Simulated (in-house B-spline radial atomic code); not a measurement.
**Mc⁹⁶⁺: ionisation energy by several methods**

Aim: the ionisation energy of Mc⁹⁶⁺ by several methods, each as the difference of two self-consistent energies (Mc⁹⁶⁺ and the next ion, [Ne] 3s2 3p6).

Program: in-house B-spline radial atomic code version 1. Level of theory: scalar-relativistic (X2C), several functionals, spin-polarised; spherical all-electron atom at the radial basis limit. These are calculated values, not measurements, unless marked.

## 1. The atom as given

| Property | Result |
| --- | --- |
| element | moscovium (Z = 115) |
| charge | +96 |
| electrons | 19 |
| configuration | [Ar] 3d1 |
| nucleus | Fermi, rms radius 6.104 fm |

The outer shells:

[Ar] 3d1
```
[Ar] core
3d [↑ ][  ][  ][  ][  ]
```

Where spins are not typed, each open shell is filled with up spins first.

The configuration is taken from the isoelectronic series, and need not be the lowest at this charge.

## 2. LDA (VWN5)

Settings, as recorded:

```ini
Z = 115
electrons = 19.0
configuration = [Ar] 3d1
hamiltonian = x2c
method = lda,vwn
spin_polarised = True
nucleus = fermi
rms_radius = 6.103572572549927
mass_number = 290
atomic_mass = 290.196235
speed_of_light = 137.035999084
```

From the run's result record (rounded, not every field):

```text
status: converged
scf [iteration, energy, orbital gradient]:
  - [1, -37361.7197631, 20.5]
  - [2, -37433.9951028, 0.87]
  - [3, -37434.2173084, 0.408]
  - [4, -37434.2660088, 0.192]
  - [5, -37434.2796071, 0.0117]
  - [6, -37434.2796637, 8.45e-06]
  - [7, -37434.2796637, 8.34e-08]
energy [hartree]: {"total": -37434.2796637, "kinetic": 60307.7305151, "nuclear": -100420.613162, "coulomb": 3037.90526915, "xc": -359.302286306}
orbitals [hartree, bohr; first row names the columns]:
  - ["name", "occ", "eps", "<r>", "<r^2>", "<1/r>", "r_max"]
  - ["1s up", 1.0, -7902.1976, 0.008239, 0.00010482, 254.73, 0.0037288]
  - ["1s down", 1.0, -7902.1907, 0.0082389, 0.00010482, 254.73, 0.0037288]
  - ["2s up", 1.0, -1905.714, 0.037619, 0.0017556, 64.861, 0.032124]
  - ["2s down", 1.0, -1905.416, 0.037613, 0.0017551, 64.875, 0.032121]
  - ["2p up", 3.0, -1518.3139, 0.03847, 0.0018411, 34.527, 0.029221]
  - ["2p down", 3.0, -1518.0168, 0.038462, 0.0018403, 34.533, 0.029216]
  - ["3s up", 1.0, -734.70358, 0.097435, 0.011034, 22.599, 0.092424]
  - ["3s down", 1.0, -734.21358, 0.097458, 0.011039, 22.588, 0.092433]
  - ["3p up", 3.0, -626.53509, 0.10454, 0.012802, 14.405, 0.099094]
  - ["3p down", 3.0, -626.08719, 0.10458, 0.01281, 14.398, 0.099108]
  - ["3d up", 1.0, -564.08116, 0.09672, 0.010817, 12.256, 0.081605]
sum_r [bohr^k]: {"-1": 990.2255, "1": 1.241473, "2": 0.1244924}
radius_at_0.001 [bohr]: 0.3645
radius_enclosing [bohr]: {"0.5": 0.05295, "0.9": 0.1309, "0.99": 0.1913}
slater [hartree]:
  F0(3p up,3p up): 8.6345
  F2(3p up,3p up): 4.1651
  F0(3p up,3p down): 8.6331
  F2(3p up,3p down): 4.1647
  F0(3p up,3d up): 8.849
  F2(3p up,3d up): 4.1926
  G1(3p up,3d up): 4.509
  G3(3p up,3d up): 3.0152
  F0(3p down,3p down): 8.6316
  F2(3p down,3p down): 4.1642
  F0(3p down,3d up): 8.8475
  F2(3p down,3d up): 4.192
  F0(3d up,3d up): 9.3465
  F2(3d up,3d up): 4.8239
  F4(3d up,3d up): 3.1195
ionisation_energy [hartree]: 568.420676
```

It took 0.12 s on 1 thread, shared host.

The run also solves the next ion with the same method; the record keeps the difference, ionisation_energy. radius_at_0.001 is where the density falls to 0.001 electrons per bohr³.

Radial density 4πr²n(r) and radial functions P(r) = rR(r):

```
r (bohr)     4πr²n  3p down   3d up
0.000753     113.5   0.0698  0.0003
 0.00104     140.2   0.1033  0.0005
 0.00144     168.3   0.1543  0.0012
 0.00200     194.2   0.2320  0.0026
 0.00277     212.3   0.3476  0.0057
 0.00383     216.6   0.5171  0.0127
 0.00531     203.1   0.7616  0.0281
 0.00735     176.0   1.0918  0.0614
  0.0102     152.1   1.5035  0.1327
  0.0141     157.0   1.9244  0.2761
  0.0195     196.4   2.1969  0.5501
  0.0271     227.5   2.0282  1.0364
  0.0375     188.8   1.0992  1.7635
  0.0519     112.5  -0.6342  2.6329
  0.0719     98.08  -2.5349  3.2755
  0.0995     107.1  -3.3723  3.1598
   0.138     53.92  -2.5414  2.1385
   0.191     8.634  -1.0521  0.8907
   0.264    0.3171  -0.2058  0.1904
   0.366  0.001534  -0.0143  0.0156
```

Clear maxima of the radial density (full grid of the record): 0.0038, 0.027, 0.085 bohr.

## 3. SCAN

Settings: those of step 2 with these lines changed.

```diff
@@ -4,3 +4,3 @@
 hamiltonian = x2c
-method = lda,vwn
+method = scan,scan
 spin_polarised = True
```

Results of the run:

```text
status: converged
scf [iteration, energy, orbital gradient]:
  - [1, -37462.0705615, 0.392]
  - [2, -37462.0854327, 0.00219]
  - [3, -37462.0854329, 0.00111]
  - [4, -37462.085433, 0.000561]
  - [5, -37462.085433, 6.81e-06]
  - [6, -37462.085433, 5.7e-08]
energy [hartree]: {"total": -37462.085433, "kinetic": 60393.5877012, "nuclear": -100507.447646, "coulomb": 3039.16809848, "xc": -387.393587061}
orbitals [hartree, bohr; first row names the columns]:
  - ["name", "occ", "eps", "<r>"]
  - ["1s up", 1.0, -7915.6566, 0.0082302]
  - ["1s down", 1.0, -7915.6518, 0.0082302]
  - ["2s up", 1.0, -1910.0576, 0.037569]
  - ["2s down", 1.0, -1909.6552, 0.03756]
  - ["2p up", 3.0, -1520.3747, 0.03845]
  - ["2p down", 3.0, -1519.9754, 0.038437]
  - ["3s up", 1.0, -736.2928, 0.097416]
  - ["3s down", 1.0, -735.62094, 0.097457]
  - ["3p up", 3.0, -627.30782, 0.10452]
  - ["3p down", 3.0, -626.70986, 0.10457]
  - ["3d up", 1.0, -564.0224, 0.096771]
sum_r [bohr^k]: {"-1": 991.2186, "1": 1.241162, "2": 0.1244307}
ionisation_energy [hartree]: 568.25795
```

Run time: 0.13 s. Hardware: 1 thread, shared host.

Meta-GGA runs start from a PBE run whose iterations are not counted.

## 4. Hartree-Fock

Settings: those of step 3 with these lines changed.

```diff
@@ -4,3 +4,3 @@
 hamiltonian = x2c
-method = scan,scan
+method = hf
 spin_polarised = True
```

Results of the run:

```text
status: converged
scf [iteration, energy, orbital gradient]:
  - [1, -37378.1016528, 20.9]
  - [2, -37451.3466774, 0.549]
  - [3, -37451.432737, 0.263]
  - [4, -37451.4525635, 0.126]
  - [5, -37451.4584923, 0.00495]
  - [6, -37451.4585017, 6.55e-06]
  - [7, -37451.4585017, 3.67e-08]
energy [hartree]: {"total": -37451.4585017, "kinetic": 60329.3226668, "nuclear": -100442.844799, "coulomb": 3034.05764844, "exact_exchange": -371.994018034}
orbitals [hartree, bohr; first row names the columns]:
  - ["name", "occ", "eps", "<r>"]
  - ["1s up", 1.0, -7959.4466, 0.0082233]
  - ["1s down", 1.0, -7959.4384, 0.0082232]
  - ["2s up", 1.0, -1924.672, 0.037545]
  - ["2s down", 1.0, -1924.2101, 0.037535]
  - ["2p up", 3.0, -1531.2837, 0.038411]
  - ["2p down", 3.0, -1530.6944, 0.038392]
  - ["3s up", 1.0, -741.89414, 0.097455]
  - ["3s down", 1.0, -741.09829, 0.097485]
  - ["3p up", 3.0, -631.13122, 0.10458]
  - ["3p down", 3.0, -630.2678, 0.10464]
  - ["3d up", 1.0, -568.50405, 0.096745]
sum_r [bohr^k]: {"-1": 990.4446, "1": 1.241271, "2": 0.1244543}
ionisation_energy [hartree]: 568.441453
```

Run time: 0.13 s. Hardware: 1 thread, shared host.

## 5. RPBE

Settings: those of step 4 with these lines changed.

```diff
@@ -4,3 +4,3 @@
 hamiltonian = x2c
-method = hf
+method = rpbe,pbe
 spin_polarised = True
```

Results of the run:

```text
status: converged
scf [iteration, energy, orbital gradient]:
  - [1, -37394.918646, 20.7]
  - [2, -37468.0745142, 0.826]
  - [3, -37468.2890206, 0.388]
  - [4, -37468.3361793, 0.182]
  - [5, -37468.3494006, 0.0109]
  - [6, -37468.3494532, 6.96e-06]
  - [7, -37468.3494532, 1e-07]
energy [hartree]: {"total": -37468.3494532, "kinetic": 60439.9388079, "nuclear": -100553.860782, "coulomb": 3039.31536072, "xc": -393.742840287}
orbitals [hartree, bohr; first row names the columns]:
  - ["name", "occ", "eps", "<r>"]
  - ["1s up", 1.0, -7910.1768, 0.0082276]
  - ["1s down", 1.0, -7910.1751, 0.0082276]
  - ["2s up", 1.0, -1907.5644, 0.037577]
  - ["2s down", 1.0, -1907.2798, 0.03757]
  - ["2p up", 3.0, -1518.5744, 0.038459]
  - ["2p down", 3.0, -1518.2866, 0.038449]
  - ["3s up", 1.0, -735.33175, 0.097374]
  - ["3s down", 1.0, -734.82489, 0.097403]
  - ["3p up", 3.0, -626.73644, 0.10453]
  - ["3p down", 3.0, -626.28085, 0.10457]
  - ["3d up", 1.0, -564.11354, 0.096739]
sum_r [bohr^k]: {"-1": 991.8207, "1": 1.241121, "2": 0.1244298}
ionisation_energy [hartree]: 568.439215
```

Wall time 0.08 s (1 thread, shared host).

## 6. PW91

Settings: those of step 5 with these lines changed.

```diff
@@ -4,3 +4,3 @@
 hamiltonian = x2c
-method = rpbe,pbe
+method = pw91,pw91
 spin_polarised = True
```

Results of the run:

```text
status: converged
scf [iteration, energy, orbital gradient]:
  - [1, -37393.6202886, 20.7]
  - [2, -37466.8166351, 0.845]
  - [3, -37467.0359421, 0.397]
  - [4, -37467.0840907, 0.186]
  - [5, -37467.0975648, 0.0113]
  - [6, -37467.0976196, 8.32e-06]
  - [7, -37467.0976196, 1.07e-07]
energy [hartree]: {"total": -37467.0976196, "kinetic": 60427.7028831, "nuclear": -100541.701817, "coulomb": 3039.3622817, "xc": -392.460967406}
orbitals [hartree, bohr; first row names the columns]:
  - ["name", "occ", "eps", "<r>"]
  - ["1s up", 1.0, -7910.3455, 0.0082285]
  - ["1s down", 1.0, -7910.3425, 0.0082285]
  - ["2s up", 1.0, -1907.5442, 0.037581]
  - ["2s down", 1.0, -1907.2588, 0.037575]
  - ["2p up", 3.0, -1518.7441, 0.038457]
  - ["2p down", 3.0, -1518.4579, 0.038449]
  - ["3s up", 1.0, -735.30176, 0.097377]
  - ["3s down", 1.0, -734.8022, 0.097403]
  - ["3p up", 3.0, -626.76286, 0.10452]
  - ["3p down", 3.0, -626.31077, 0.10456]
  - ["3d up", 1.0, -564.16953, 0.096729]
sum_r [bohr^k]: {"-1": 991.6566, "1": 1.2411, "2": 0.1244287}
ionisation_energy [hartree]: 568.504134
```

It took 0.09 s on 1 thread, shared host.

## 7. exchange-only LDA

Settings: those of step 6 with these lines changed.

```diff
@@ -4,3 +4,3 @@
 hamiltonian = x2c
-method = pw91,pw91
+method = lda,
 spin_polarised = True
```

Results of the run:

```text
status: converged
scf [iteration, energy, orbital gradient]:
  - [1, -37358.8898855, 20.5]
  - [2, -37431.1308416, 0.87]
  - [3, -37431.3530719, 0.408]
  - [4, -37431.4017753, 0.192]
  - [5, -37431.4153735, 0.0117]
  - [6, -37431.4154301, 8.58e-06]
  - [7, -37431.4154301, 8.52e-08]
energy [hartree]: {"total": -37431.4154301, "kinetic": 60306.8293657, "nuclear": -100419.663939, "coulomb": 3037.85238382, "xc": -356.433240174}
orbitals [hartree, bohr; first row names the columns]:
  - ["name", "occ", "eps", "<r>"]
  - ["1s up", 1.0, -7901.9986, 0.008239]
  - ["1s down", 1.0, -7901.9915, 0.008239]
  - ["2s up", 1.0, -1905.5484, 0.037619]
  - ["2s down", 1.0, -1905.245, 0.037613]
  - ["2p up", 3.0, -1518.1504, 0.038471]
  - ["2p down", 3.0, -1517.8479, 0.038462]
  - ["3s up", 1.0, -734.56653, 0.097438]
  - ["3s down", 1.0, -734.06284, 0.097461]
  - ["3p up", 3.0, -626.40058, 0.10455]
  - ["3p down", 3.0, -625.93948, 0.10458]
  - ["3d up", 1.0, -563.94613, 0.096723]
sum_r [bohr^k]: {"-1": 990.2164, "1": 1.241503, "2": 0.1244995}
ionisation_energy [hartree]: 568.282657
```

It took 0.08 s on 1 thread, shared host.

## 8. TPSS

Settings: those of step 7 with these lines changed.

```diff
@@ -4,3 +4,3 @@
 hamiltonian = x2c
-method = lda,
+method = tpss,tpss
 spin_polarised = True
```

Results of the run:

```text
status: converged
scf [iteration, energy, orbital gradient]:
  - [1, -37463.2992475, 0.176]
  - [2, -37463.3041219, 0.00112]
  - [3, -37463.304122, 0.000555]
  - [4, -37463.304122, 0.000274]
  - [5, -37463.3041221, 4.39e-05]
  - [6, -37463.3041221, 2.57e-05]
  - [7, -37463.3041221, 3.69e-06]
  - [8, -37463.3041221, 1.66e-06]
  - [9, -37463.3041221, 9.17e-08]
energy [hartree]: {"total": -37463.3041221, "kinetic": 60404.7182707, "nuclear": -100518.581062, "coulomb": 3039.17471867, "xc": -388.616049656}
orbitals [hartree, bohr; first row names the columns]:
  - ["name", "occ", "eps", "<r>"]
  - ["1s up", 1.0, -7912.1789, 0.0082285]
  - ["1s down", 1.0, -7912.1771, 0.0082285]
  - ["2s up", 1.0, -1907.9829, 0.037576]
  - ["2s down", 1.0, -1907.7258, 0.03757]
  - ["2p up", 3.0, -1518.9045, 0.038453]
  - ["2p down", 3.0, -1518.629, 0.038445]
  - ["3s up", 1.0, -735.49314, 0.097395]
  - ["3s down", 1.0, -734.97925, 0.097424]
  - ["3p up", 3.0, -626.86488, 0.10453]
  - ["3p down", 3.0, -626.39056, 0.10457]
  - ["3d up", 1.0, -564.03273, 0.096764]
sum_r [bohr^k]: {"-1": 991.3685, "1": 1.241159, "2": 0.1244351}
ionisation_energy [hartree]: 568.351987
```

Run time: 0.28 s. Hardware: 1 thread, shared host.

## 9. Results

| method | rung | total energy (hartree) | ΔSCF (eV) | −ε highest (eV) |
| --- | --- | --- | --- | --- |
| LDA (VWN5) | LDA | -37434.2797 | 15467.5 | 15349.4 (3d up) |
| exchange-only LDA | LDA | -37431.4154 | 15463.8 | 15345.8 (3d up) |
| RPBE | GGA | -37468.3495 | 15468.0 | 15350.3 (3d up) |
| PW91 | GGA | -37467.0976 | 15469.8 | 15351.8 (3d up) |
| SCAN | meta-GGA | -37462.0854 | 15463.1 | 15347.8 (3d up) |
| TPSS | meta-GGA | -37463.3041 | 15465.6 | 15348.1 (3d up) |
| Hartree-Fock | Hartree-Fock | -37451.4585 | 15468.1 | 15469.8 (3d up) |

**Reading.** For the ionisation energy the methods span 6.7 eV, from SCAN (15463.1 eV) to PW91 (15469.8 eV), which is 0.043 % of the mean. No tabulated value is at hand. Relativistic terms that a run leaves out are large in so heavy an atom.

What each method cost (CPU seconds, one thread, shared host; runs marked * also made radial tables):

| method | CPU time |
| --- | --- |
| exchange-only LDA | 0.08 s |
| RPBE | 0.08 s |
| PW91 | 0.09 s |
| LDA (VWN5)* | 0.12 s |
| SCAN | 0.13 s |
| Hartree-Fock | 0.13 s |
| TPSS | 0.28 s |
